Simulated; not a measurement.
# LaP: the structure under pressure, part 3 of 4

Aim: for LaP, follow the structure under pressure.

DFT PBE, scalar-relativistic, plane waves, PAW. The steps go on from the part before.

### Step 4. Relaxing cell and atoms: 35 GPa

Input file input.yaml:

```yaml
crystal:
  lattice:
    - [3.6035682674, 0.0, 0.0]
    - [0.0, 3.6035682674, 0.0]
    - [0.0, 0.0, 2.8107832486]
  atoms:
    - { symbol: La, position: [0.0, 0.0, 0.0] }
    - { symbol: P, position: [0.5, 0.5, 0.5] }
scf:
  occupations: { method: gaussian, width: 0.05 }
output:
  forces: true
  stress: true
  eigenvalues: true
kpoints:
  mp_grid: { grid: [12, 12, 14] }
hamiltonian:
  xc: pbe
relax:
  f_tol: 0.005
  max_steps: 60
  cell: { stress_tol: 0.03, p_target: 35.0 }
```

Command:

```sh
dft run input.yaml --threads 4 --pin off --max-ram 8192MiB --backend cpu --events-out ev --progress --plain --runs-dir out
```

Standard output:

```text
Warning: RAYON_NUM_THREADS=4 ignored (pool sized by the plan → 4); use --threads N
Engine: dft, x86_64-unknown-linux-gnu
Pseudopotentials: kind: paw
Pseudopotential: La, paw, valence charge 11, recommended cutoff 420 eV (normal), La.paw
Pseudopotential: P, paw, valence charge 5, recommended cutoff 420 eV (normal), P.paw
Functional definition: PBE
  parameter kappa = 0.804
  parameter beta = 0.06672455060314922
  exchange = pbe_x(kappa = kappa, mu = beta*pi^2/3)
  correlation = pbe_c(beta = beta)
Crystal: 2 atoms, lattice volume = 36.500 Å³
Basis set: ecut = 420 eV, 721 PW (Γ), exchange–correlation on 50×50×40 points (8 copies of the dense FFT grid, shifted against one another)
Bands: 12, of which v1, the nominal top of the filled ones, is band 8 counted from 1 (7 counted from 0)
Symmetry: 16 space group operations
Space group: P4/mmm (ITA 123), of the structure as read, at distance tolerance 3.3e-5 Å
k-points: 224 of 2016
Non-local potential: La, projectors of the file, l = 0: 3, l = 1: 2, l = 2: 2, l = 3: 3
Non-local potential: P, projectors of the file, l = 0: 2, l = 1: 2, l = 2: 2
PAW form: soft (Blöchl's): semilocal exchange-correlation on the pseudo side does not see the compensation charge
PAW one-centre angular grid: La, 590 points (default); XC on 64 Gauss nodes
PAW one-centre angular grid: P, 110 points (default); XC on 64 Gauss nodes
Initial density: superposition of atomic densities (neutral atoms: chi_scale 0, normalization atom), corrected by the library's trained network
Initial wavefunctions: pseudopotential atomic-orbital guess
Functional: x = pbe(κ = 0.804, μ = 0.2195149727645171), c = pbe(β = 0.06672455060314922)
SCF iter   1: F=—  HF=-7007.089357 eV  |F-HF|=—  |Δ(HF+E_count)|=         —  Δρ=6.56e-3  dr2=1.24e-2  ethr=1.77e-3  ⟨swp⟩=5.0  Hψ=14964  notcnv=0
preconditioner: auto → none  [metal: Δε(μ)=0.004 eV  Ē_g=11.547 eV  σ=0.050 eV  W_gap=0.05  n_scr=6 (ndim 8)  ℏωp=23.0 eV  f_vac=0.000  D(μ)=0.63/eV (n_scr^D=4)  sad-step TF]
SCF iter   2: F=—  HF=-7007.087968 eV  |F-HF|=—  |Δ(HF+E_count)|=   1.39e-3  Δρ=4.01e-3  dr2=5.10e-3  ethr=7.76e-5  ⟨swp⟩=2.2  Hψ=5599  notcnv=0  defer=12
SCF iter   3: F=—  HF=-7007.087316 eV  |F-HF|=—  |Δ(HF+E_count)|=   6.52e-4  Δρ=5.87e-4  dr2=2.04e-4  ethr=3.19e-5  ⟨swp⟩=2.1  Hψ=4359  notcnv=0  defer=12
SCF iter   4: F=—  HF=-7007.087305 eV  |F-HF|=—  |Δ(HF+E_count)|=   1.13e-5  Δρ=4.00e-4  dr2=1.30e-4  ethr=1.27e-6  ⟨swp⟩=2.0  Hψ=5208  notcnv=0  defer=12
SCF iter   5: F=—  HF=-7007.087281 eV  |F-HF|=—  |Δ(HF+E_count)|=   2.43e-5  Δρ=1.58e-4  dr2=1.71e-5  ethr=8.12e-7  ⟨swp⟩=2.1  Hψ=3239  notcnv=0  defer=12
SCF iter   6: F=—  HF=-7007.087294 eV  |F-HF|=—  |Δ(HF+E_count)|=   1.30e-5  Δρ=3.53e-5  dr2=8.01e-7  ethr=1.07e-7  ⟨swp⟩=2.3  Hψ=3540  notcnv=0  defer=12
SCF iter   7: F=-7007.087293 eV  HF=-7007.087293 eV  |F-HF|=5.99e-9  |Δ(HF+E_count)|=   8.11e-8  Δρ=6.47e-6  dr2=1.28e-8  ethr=6.25e-10  ⟨swp⟩=4.0  Hψ=11440  notcnv=0
the search or the solves at the SCF's close seem to have found levels that the self-consistency loop had missed (the run counts 1). By its estimate they hold under 1e-12 electrons; where the run keeps them, the occupations were computed again with them
SCF 1 converged in 7 iterations: F = -7007.087293 eV  dr2 = 1.28e-8
relax step   1: F+E_penalty+E_count = -7007.08729348 eV  Δ(F+E_penalty+E_count) = +0.000e0 eV  max|allowed force component| = 9.072e-30 eV/Å  Δτ_max = 0.0000 Å  P = +32.197 GPa  Ω = 36.500 Å³  (7 SCF iters, dr2 threshold 1.00e-7 eV, accepted)
Crystal: 2 atoms, lattice volume = 34.890 Å³
Basis set: ecut = 420 eV, 685 PW (Γ), exchange–correlation on 50×50×40 points (8 copies of the dense FFT grid, shifted against one another)
Initial density: handed on by an earlier stage of this run
Initial wavefunctions: those handed on with the density
iter 1 solved again at ethr=8.68e-4 eV; its pass at ethr=3.10e-3 eV (dr2=1.39e-1 eV) is discarded
SCF iter   1: F=—  HF=-7006.899431 eV  |F-HF|=—  |Δ(HF+E_count)|=         —  Δρ=1.40e-2  dr2=1.39e-1  ethr=8.68e-4  ⟨swp⟩=1.1  Hψ=28989  notcnv=0
preconditioner: auto → none  [metal: Δε(μ)=0.027 eV  Ē_g=11.721 eV  σ=0.050 eV  W_gap=0.29  n_scr=6 (ndim 8)  ℏωp=23.5 eV  f_vac=0.000  D(μ)=0.81/eV (n_scr^D=4)]
SCF iter   2: F=—  HF=-7006.870313 eV  |F-HF|=—  |Δ(HF+E_count)|=   2.91e-2  Δρ=7.47e-3  dr2=3.84e-2  ethr=8.68e-4  ⟨swp⟩=3.7  Hψ=5743  notcnv=0
SCF iter   3: F=—  HF=-7006.860414 eV  |F-HF|=—  |Δ(HF+E_count)|=   9.90e-3  Δρ=2.36e-3  dr2=1.68e-3  ethr=2.40e-4  ⟨swp⟩=3.3  Hψ=5754  notcnv=0
SCF iter   4: F=—  HF=-7006.860178 eV  |F-HF|=—  |Δ(HF+E_count)|=   2.35e-4  Δρ=8.76e-4  dr2=1.27e-4  ethr=1.05e-5  ⟨swp⟩=2.4  Hψ=4411  notcnv=0
SCF iter   5: F=—  HF=-7006.860211 eV  |F-HF|=—  |Δ(HF+E_count)|=   3.27e-5  Δρ=7.04e-5  dr2=8.36e-7  ethr=7.96e-7  ⟨swp⟩=1.5  Hψ=3296  notcnv=0
SCF iter   6: F=-7006.860212 eV  HF=-7006.860212 eV  |F-HF|=2.33e-8  |Δ(HF+E_count)|=   4.46e-7  Δρ=2.31e-5  dr2=7.11e-8  ethr=1.25e-9  ⟨swp⟩=7.7  Hψ=16261  notcnv=0
SCF 2 converged in 6 iterations: F = -7006.860212 eV  dr2 = 7.11e-8
relax step   2: F+E_penalty+E_count = -7006.86021167 eV  Δ(F+E_penalty+E_count) = +2.271e-1 eV  max|allowed force component| = 2.958e-31 eV/Å  Δτ_max = 0.0000 Å  P = +41.550 GPa  Ω = 34.890 Å³  energy of the carried Pulay correction = +1.803e-4 eV  (6 SCF iters, dr2 threshold 2.00e-7 eV, accepted)
Crystal: 2 atoms, lattice volume = 35.945 Å³
Basis set: ecut = 420 eV, 693 PW (Γ), exchange–correlation on 50×50×40 points (8 copies of the dense FFT grid, shifted against one another)
iter 1 solved again at ethr=2.54e-6 eV; its pass at ethr=3.10e-3 eV (dr2=4.07e-4 eV) is discarded
SCF iter   1: F=—  HF=-7007.112807 eV  |F-HF|=—  |Δ(HF+E_count)|=         —  Δρ=1.04e-3  dr2=4.30e-4  ethr=2.54e-6  ⟨swp⟩=2.1  Hψ=27360  notcnv=0
preconditioner: auto → none  [metal: Δε(μ)=0.039 eV  Ē_g=11.561 eV  σ=0.050 eV  W_gap=0.41  n_scr=6 (ndim 8)  ℏωp=23.2 eV  f_vac=0.000  D(μ)=0.57/eV (n_scr^D=0)]
SCF iter   2: F=—  HF=-7007.112646 eV  |F-HF|=—  |Δ(HF+E_count)|=   1.61e-4  Δρ=4.73e-4  dr2=9.89e-5  ethr=2.54e-6  ⟨swp⟩=2.6  Hψ=4703  notcnv=0
SCF iter   3: F=—  HF=-7007.112633 eV  |F-HF|=—  |Δ(HF+E_count)|=   1.36e-5  Δρ=2.68e-4  dr2=2.78e-5  ethr=6.18e-7  ⟨swp⟩=2.1  Hψ=3973  notcnv=0
SCF iter   4: F=—  HF=-7007.112620 eV  |F-HF|=—  |Δ(HF+E_count)|=   1.24e-5  Δρ=4.75e-5  dr2=3.35e-7  ethr=1.74e-7  ⟨swp⟩=2.3  Hψ=3688  notcnv=0
SCF iter   5: F=-7007.112620 eV  HF=-7007.112620 eV  |F-HF|=6.36e-9  |Δ(HF+E_count)|=   7.32e-8  Δρ=8.15e-6  dr2=1.27e-8  ethr=1.25e-9  ⟨swp⟩=6.7  Hψ=15025  notcnv=0
SCF 3 converged in 5 iterations: F = -7007.112620 eV  dr2 = 1.27e-8
relax step   3: F+E_penalty+E_count = -7007.11262023 eV  Δ(F+E_penalty+E_count) = -2.524e-1 eV  max|allowed force component| = 2.564e-30 eV/Å  Δτ_max = 0.0000 Å  P = +35.314 GPa  Ω = 35.945 Å³  energy of the carried Pulay correction = +6.665e-5 eV  (5 SCF iters, dr2 threshold 2.00e-7 eV, accepted)
Crystal: 2 atoms, lattice volume = 36.003 Å³
iter 1 solved again at ethr=1.93e-6 eV; its pass at ethr=3.10e-3 eV (dr2=3.09e-4 eV) is discarded
SCF iter   1: F=—  HF=-7007.125814 eV  |F-HF|=—  |Δ(HF+E_count)|=         —  Δρ=6.32e-4  dr2=2.86e-4  ethr=1.93e-6  ⟨swp⟩=2.1  Hψ=25121  notcnv=0
preconditioner: auto → none  [metal: Δε(μ)=0.046 eV  Ē_g=11.566 eV  σ=0.050 eV  W_gap=0.48  n_scr=6 (ndim 8)  ℏωp=23.2 eV  f_vac=0.000  D(μ)=0.58/eV (n_scr^D=0)]
SCF iter   2: F=—  HF=-7007.125748 eV  |F-HF|=—  |Δ(HF+E_count)|=   6.52e-5  Δρ=3.14e-4  dr2=6.65e-5  ethr=1.79e-6  ⟨swp⟩=2.2  Hψ=3877  notcnv=0
SCF iter   3: F=—  HF=-7007.125758 eV  |F-HF|=—  |Δ(HF+E_count)|=   9.83e-6  Δρ=1.04e-4  dr2=3.97e-6  ethr=4.16e-7  ⟨swp⟩=2.1  Hψ=3696  notcnv=0
SCF iter   4: F=—  HF=-7007.125757 eV  |F-HF|=—  |Δ(HF+E_count)|=   7.32e-7  Δρ=3.93e-5  dr2=2.94e-7  ethr=2.48e-8  ⟨swp⟩=2.4  Hψ=4238  notcnv=0
SCF iter   5: F=-7007.125757 eV  HF=-7007.125757 eV  |F-HF|=2.46e-10  |Δ(HF+E_count)|=   1.18e-9  Δρ=3.55e-6  dr2=2.76e-9  ethr=1.25e-9  ⟨swp⟩=5.9  Hψ=13325  notcnv=0
SCF 4 converged in 5 iterations: F = -7007.125757 eV  dr2 = 2.76e-9
relax step   4: F+E_penalty+E_count = -7007.12575746 eV  Δ(F+E_penalty+E_count) = -1.314e-2 eV  max|allowed force component| = 3.698e-31 eV/Å  Δτ_max = 0.0000 Å  P = +35.037 GPa  Ω = 36.003 Å³  energy of the carried Pulay correction = +6.087e-5 eV  (5 SCF iters, dr2 threshold 2.00e-7 eV, accepted)
Crystal: 2 atoms, lattice volume = 36.013 Å³
iter 1 solved again at ethr=3.24e-7 eV; its pass at ethr=3.10e-3 eV (dr2=5.19e-5 eV) is discarded
SCF iter   1: F=—  HF=-7007.127911 eV  |F-HF|=—  |Δ(HF+E_count)|=         —  Δρ=2.59e-4  dr2=4.81e-5  ethr=3.24e-7  ⟨swp⟩=2.0  Hψ=24540  notcnv=0
preconditioner: auto → none  [metal: Δε(μ)=0.038 eV  Ē_g=11.563 eV  σ=0.050 eV  W_gap=0.40  n_scr=6 (ndim 8)  ℏωp=23.2 eV  f_vac=0.000  D(μ)=0.56/eV (n_scr^D=0)]
SCF iter   2: F=—  HF=-7007.127928 eV  |F-HF|=—  |Δ(HF+E_count)|=   1.72e-5  Δρ=1.30e-4  dr2=1.15e-5  ethr=3.01e-7  ⟨swp⟩=2.2  Hψ=3845  notcnv=0
SCF iter   3: F=—  HF=-7007.127925 eV  |F-HF|=—  |Δ(HF+E_count)|=   2.97e-6  Δρ=4.35e-5  dr2=6.62e-7  ethr=7.17e-8  ⟨swp⟩=2.1  Hψ=3682  notcnv=0
SCF iter   4: F=-7007.127925 eV  HF=-7007.127925 eV  |F-HF|=8.69e-10  |Δ(HF+E_count)|=   1.05e-7  Δρ=1.63e-5  dr2=4.97e-8  ethr=8.73e-10  ⟨swp⟩=6.5  Hψ=14645  notcnv=0
SCF 5 converged in 4 iterations: F = -7007.127925 eV  dr2 = 4.97e-8
relax step   5: F+E_penalty+E_count = -7007.12792476 eV  Δ(F+E_penalty+E_count) = -2.167e-3 eV  max|allowed force component| = 1.972e-31 eV/Å  Δτ_max = 0.0000 Å  P = +35.004 GPa  Ω = 36.013 Å³  energy of the carried Pulay correction = +6.000e-5 eV  (4 SCF iters, dr2 threshold 1.40e-7 eV, accepted)
Basis set: ecut = 420 eV, 693 PW (Γ), exchange–correlation on 48×48×40 points (8 copies of the dense FFT grid, shifted against one another)
Initial wavefunctions: pseudopotential atomic-orbital guess (no wavefunctions were taken with the density)
iter 1 solved again at ethr=3.21e-8 eV; its pass at ethr=3.10e-3 eV (dr2=5.14e-6 eV) is discarded
SCF iter   1: F=—  HF=-7007.128037 eV  |F-HF|=—  |Δ(HF+E_count)|=         —  Δρ=6.43e-5  dr2=1.98e-7  ethr=3.21e-8  ⟨swp⟩=3.1  Hψ=22713  notcnv=0
preconditioner: auto → none  [metal: Δε(μ)=0.037 eV  Ē_g=11.562 eV  σ=0.050 eV  W_gap=0.39  n_scr=6 (ndim 8)  ℏωp=23.2 eV  f_vac=0.000  D(μ)=0.55/eV (n_scr^D=0)]
SCF iter   2: F=—  HF=-7007.128068 eV  |F-HF|=—  |Δ(HF+E_count)|=   3.06e-5  Δρ=3.26e-5  dr2=4.71e-8  ethr=1.24e-9  ⟨swp⟩=2.4  Hψ=4291  notcnv=0
SCF iter   3: F=—  HF=-7007.128068 eV  |F-HF|=—  |Δ(HF+E_count)|=   2.28e-7  Δρ=5.46e-6  dr2=2.18e-8  ethr=2.94e-10  ⟨swp⟩=2.0  Hψ=4235  notcnv=0
SCF iter   4: F=—  HF=-7007.128068 eV  |F-HF|=—  |Δ(HF+E_count)|=   4.58e-9  Δρ=1.11e-6  dr2=2.77e-10  ethr=1.36e-10  ⟨swp⟩=2.0  Hψ=3606  notcnv=0
SCF iter   5: F=—  HF=-7007.128068 eV  |F-HF|=—  |Δ(HF+E_count)|=  1.22e-10  Δρ=4.60e-7  dr2=1.69e-11  ethr=1.73e-12  ⟨swp⟩=2.1  Hψ=4162  notcnv=0
SCF iter   6: F=-7007.128068 eV  HF=-7007.128068 eV  |F-HF|=3.64e-12  |Δ(HF+E_count)|=  3.64e-11  Δρ=3.11e-8  dr2=1.17e-13  ethr=1.00e-12  ⟨swp⟩=5.7  Hψ=10854  notcnv=0
SCF 6 converged in 6 iterations: F = -7007.128068 eV  dr2 = 1.17e-13
relax step   6: F+E_penalty+E_count = -7007.12806818 eV  Δ(F+E_penalty+E_count) = -1.434e-4 eV  max|allowed force component| = 4.684e-31 eV/Å  Δτ_max = 0.0000 Å  P = +35.016 GPa  Ω = 36.013 Å³  stress off target by 5.09e-2 GPa  SCF on the basis re-selected at this cell (its energy is not comparable with the rows above)  (6 SCF iters)
basis re-selected at this cell: Δ(F+E_penalty+E_count) = -1.434e-4 eV, ΔP = +0.013 GPa vs the last step (what re-selecting the basis moved, of the pressure what is left beyond the Pulay correction that the steps carried, after the strain that the cell walked since its last selection, with what the two solves' SCF thresholds leave and, on support functions, any second-order correction that the steps lacked; it is no measure of the basis error at this ecutwfc). The dense FFT grid was sized anew with the basis: this SCF ran on 24×24×20 points, the steps before it on 25×25×20, so part of this shift can come from that change (see relax.cell in the input reference). This SCF's stress stands 5.09e-2 GPa from its target on what of the cell is left free (relax.cell.stress_tol is 3.00e-2 GPa) and its largest allowed force component is 4.68e-31 eV/Å (relax.f_tol is 5.00e-3 eV/Å): not within both, so this SCF does not close the relaxation
Crystal: 2 atoms, lattice volume = 36.017 Å³
iter 1 solved again at ethr=1.00e-8 eV; its pass at ethr=3.10e-3 eV (dr2=1.60e-6 eV) is discarded
SCF iter   1: F=—  HF=-7007.128813 eV  |F-HF|=—  |Δ(HF+E_count)|=         —  Δρ=4.86e-5  dr2=1.69e-6  ethr=1.00e-8  ⟨swp⟩=2.5  Hψ=23408  notcnv=0
preconditioner: auto → none  [metal: Δε(μ)=0.035 eV  Ē_g=11.561 eV  σ=0.050 eV  W_gap=0.37  n_scr=6 (ndim 8)  ℏωp=23.2 eV  f_vac=0.000  D(μ)=0.55/eV (n_scr^D=0)]
SCF iter   2: F=—  HF=-7007.128843 eV  |F-HF|=—  |Δ(HF+E_count)|=   3.01e-5  Δρ=2.36e-5  dr2=3.81e-7  ethr=1.00e-8  ⟨swp⟩=2.4  Hψ=4073  notcnv=0
SCF iter   3: F=—  HF=-7007.128843 eV  |F-HF|=—  |Δ(HF+E_count)|=   9.87e-8  Δρ=7.91e-6  dr2=2.22e-8  ethr=2.38e-9  ⟨swp⟩=2.1  Hψ=3658  notcnv=0
SCF iter   4: F=-7007.128843 eV  HF=-7007.128843 eV  |F-HF|=8.46e-11  |Δ(HF+E_count)|=   3.74e-9  Δρ=3.03e-6  dr2=1.75e-9  ethr=4.05e-11  ⟨swp⟩=4.6  Hψ=9561  notcnv=0
SCF 7 converged in 4 iterations: F = -7007.128843 eV  dr2 = 1.75e-9
relax step   7: F+E_penalty+E_count = -7007.12884280 eV  Δ(F+E_penalty+E_count) = -7.746e-4 eV  max|allowed force component| = 5.916e-31 eV/Å  Δτ_max = 0.0000 Å  P = +35.001 GPa  Ω = 36.017 Å³  energy of the carried Pulay correction = -3.142e-7 eV  (4 SCF iters, dr2 threshold 6.48e-9 eV, accepted)
iter 1 solved again at ethr=3.29e-8 eV; its pass at ethr=3.10e-3 eV (dr2=5.27e-6 eV) is discarded
SCF iter   1: F=—  HF=-7007.128812 eV  |F-HF|=—  |Δ(HF+E_count)|=         —  Δρ=3.64e-6  dr2=2.81e-9  ethr=3.29e-8  ⟨swp⟩=3.1  Hψ=22701  notcnv=0
SCF iter   2: F=—  HF=-7007.128843 eV  |F-HF|=—  |Δ(HF+E_count)|=   3.04e-5  Δρ=1.79e-6  dr2=4.18e-10  ethr=1.76e-11  ⟨swp⟩=3.1  Hψ=5429  notcnv=0
SCF iter   3: F=—  HF=-7007.128843 eV  |F-HF|=—  |Δ(HF+E_count)|=  9.55e-11  Δρ=7.65e-7  dr2=9.23e-11  ethr=2.62e-12  ⟨swp⟩=2.8  Hψ=4412  notcnv=0
SCF iter   4: F=—  HF=-7007.128843 eV  |F-HF|=—  |Δ(HF+E_count)|=  3.82e-11  Δρ=2.66e-7  dr2=5.17e-11  ethr=1.00e-12  ⟨swp⟩=2.0  Hψ=3611  notcnv=0
SCF iter   5: F=-7007.128843 eV  HF=-7007.128843 eV  |F-HF|=1.82e-12  |Δ(HF+E_count)|=  1.46e-11  Δρ=4.78e-8  dr2=5.55e-13  ethr=1.00e-12  ⟨swp⟩=4.3  Hψ=11829  notcnv=0
SCF 8 converged in 5 iterations: F = -7007.128843 eV  dr2 = 5.55e-13
relax step   8: F+E_penalty+E_count = -7007.12884258 eV  Δ(F+E_penalty+E_count) = +2.132e-7 eV  max|allowed force component| = 3.451e-31 eV/Å  Δτ_max = 0.0000 Å  P = +35.001 GPa  Ω = 36.017 Å³  stress off target by 1.23e-3 GPa  SCF on the basis re-selected at this cell (its energy is not comparable with the rows above)  (5 SCF iters)
basis re-selected at this cell: Δ(F+E_penalty+E_count) = +2.132e-7 eV, ΔP = -0.000 GPa vs the last step (what re-selecting the basis moved, of the pressure what is left beyond the Pulay correction that the steps carried, after the strain that the cell walked since its last selection, with what the two solves' SCF thresholds leave and, on support functions, any second-order correction that the steps lacked; it is no measure of the basis error at this ecutwfc). This SCF's stress stands 1.23e-3 GPa from its target on what of the cell is left free (relax.cell.stress_tol is 3.00e-2 GPa) and its largest allowed force component is 3.45e-31 eV/Å (relax.f_tol is 5.00e-3 eV/Å): within both
SCF converged after 5 iterations
Free energy (F): -7007.128843 eV
Harris-Foulkes:  -7007.128843 eV  (|F-HF|=1.82e-12)
Internal energy: -7007.128154 eV  (E = F + TS)
E sigma→0 (E₀):  -7007.128499 eV
Entropy (-TS):   -0.000688 eV (-0.344 meV/atom)
Fermi energy:    16.250697 eV
--- Per-component energies (eV) ---
  E_band       = 63.732323
  E_kinetic    = 277.685646
  E_local      = -202.071048  (includes V_loc(G=0)·N_el)
  E_nonlocal   = 132.061291
  E_hartree    = 72.712579
  E_xc         = -207.183213
  E_vxc        = -216.945134  (∫ρ·V_xc dr)
  E_paw        = -5987.408481  (= ΣΔE_a)
  E_vpaw       = -72.423598  (= ΣTr[D̂ρ^β])
  E_aug_tail   = 0.000003  (compensation charges beyond the density's cutoff)
  E_ewald      = -1092.924931
  E_smearing   = -0.000688  (= −TS)
  E_closure    = 0.000000  (closes the sum)
  Σ components = -7007.128843   (vs F -7007.128843, Δ=0.00e0)
--- Forces (eV/Å), atoms counted from 1 ---
  atom   1  La    -0.00000000     0.00000000     0.00000000
  atom   2  P      0.00000000     0.00000000     0.00000000
  max |Σ_I F_I| component: 4.93e-31 eV/Å
--- Stress (GPa, compression-positive) ---
       35.000572       0.000000      -0.000000
        0.000000      35.000572       0.000000
       -0.000000       0.000000      35.001234
  P = ⅓ Tr σ = 35.0008 GPa (350.008 kbar)
--- Band table (eV; the first three rows and the last of 224) ---
  k-point 0: bands = ["-16.2063", "0.5618", "0.5618", "2.0650", "4.6763", "13.9966", "14.6693", "15.8673", "15.8673", "17.8102", "18.8633", "18.8633"]
  k-point 1: bands = ["-16.1736", "0.5933", "0.5933", "1.7130", "4.8575", "14.0649", "14.9281", "15.8096", "15.8096", "17.5160", "18.8441", "18.8441"]
  k-point 2: bands = ["-16.0800", "0.6830", "0.6830", "0.8920", "5.2591", "14.2681", "15.1780", "15.6184", "15.6184", "17.2212", "18.8034", "18.8034"]
  k-point 223: bands = ["-15.1318", "-1.5427", "0.0366", "0.0366", "7.6206", "10.2928", "10.5266", "10.5266", "19.0520", "19.3666", "19.3666", "19.5650"]
--- Relaxed structure (6 steps of the walk, 6 accepted, 2 SCFs on fresh bases) ---
  F+E_penalty+E_count = -7007.12884258 eV   max|allowed force component| = 3.451e-31 eV/Å   (the final SCF, on the basis selected at the relaxed cell)
  cell:  # Å, volume = 36.0168 Å³
    - [3.476095219755491, 1.2553366309062854e-33, -1.046110666602429e-33]
    - [4.184455436354285e-34, 3.476095219755491, 9.938081661341427e-34]
    - [-4.895787959191374e-34, 7.751703695923533e-34, 2.980721590485414]
  atoms:
    - { symbol: La, position: [3.866517407931415e-34, 1.887287543572234e-34, 6.651193102417033e-35] }
    - { symbol: P, position: [0.5, 0.5, 0.5] }
```

Run time: 48 s. Hardware: 4 threads of Intel Xeon Platinum 8488C (Sapphire Rapids), shared host; peak memory 0.58 GiB.

Relaxation path:

| step | E - E(step 1) (eV/cell) | largest force component (eV/Å) | pressure (GPa) | volume (Å³) |
| --- | --- | --- | --- | --- |
| 1 | 0.0000 | 0.0000 | 32.20 | 36.50 |
| 2 | 0.2271 | 0.0000 | 41.55 | 34.89 |
| 3 | -0.0253 | 0.0000 | 35.31 | 35.95 |
| 4 | -0.0385 | 0.0000 | 35.04 | 36.00 |
| 5 | -0.0406 | 0.0000 | 35.00 | 36.01 |
| 6 | -0.0408 | 0.0000 | 35.02 | 36.01 |
| 7 | -0.0416 | 0.0000 | 35.00 | 36.02 |
| 8 | -0.0416 | 0.0000 | 35.00 | 36.02 |

Step 1 is the start. Steps 6, 8 each repeat the geometry before them on a plane-wave basis chosen anew, so the energy can jump there without any move.

«Before» is this run's own start.

|  | before | after | change |
| --- | --- | --- | --- |
| a (Å) | 3.604 | 3.476 | -3.5 % |
| b (Å) | 3.604 | 3.476 | -3.5 % |
| c (Å) | 2.811 | 2.981 | +6.0 % |
| volume (Å³/atom) | 18.25 | 18.01 | -1.3 % |
| shortest distance (Å) | 2.811 | 2.875 | +2.3 % |
| space group (0.01 Å) | P4/mmm | P4/mmm | same |

The run keeps the 16 symmetry operations of the start, so it could not have lowered the symmetry.

[end of part 3 of 4]
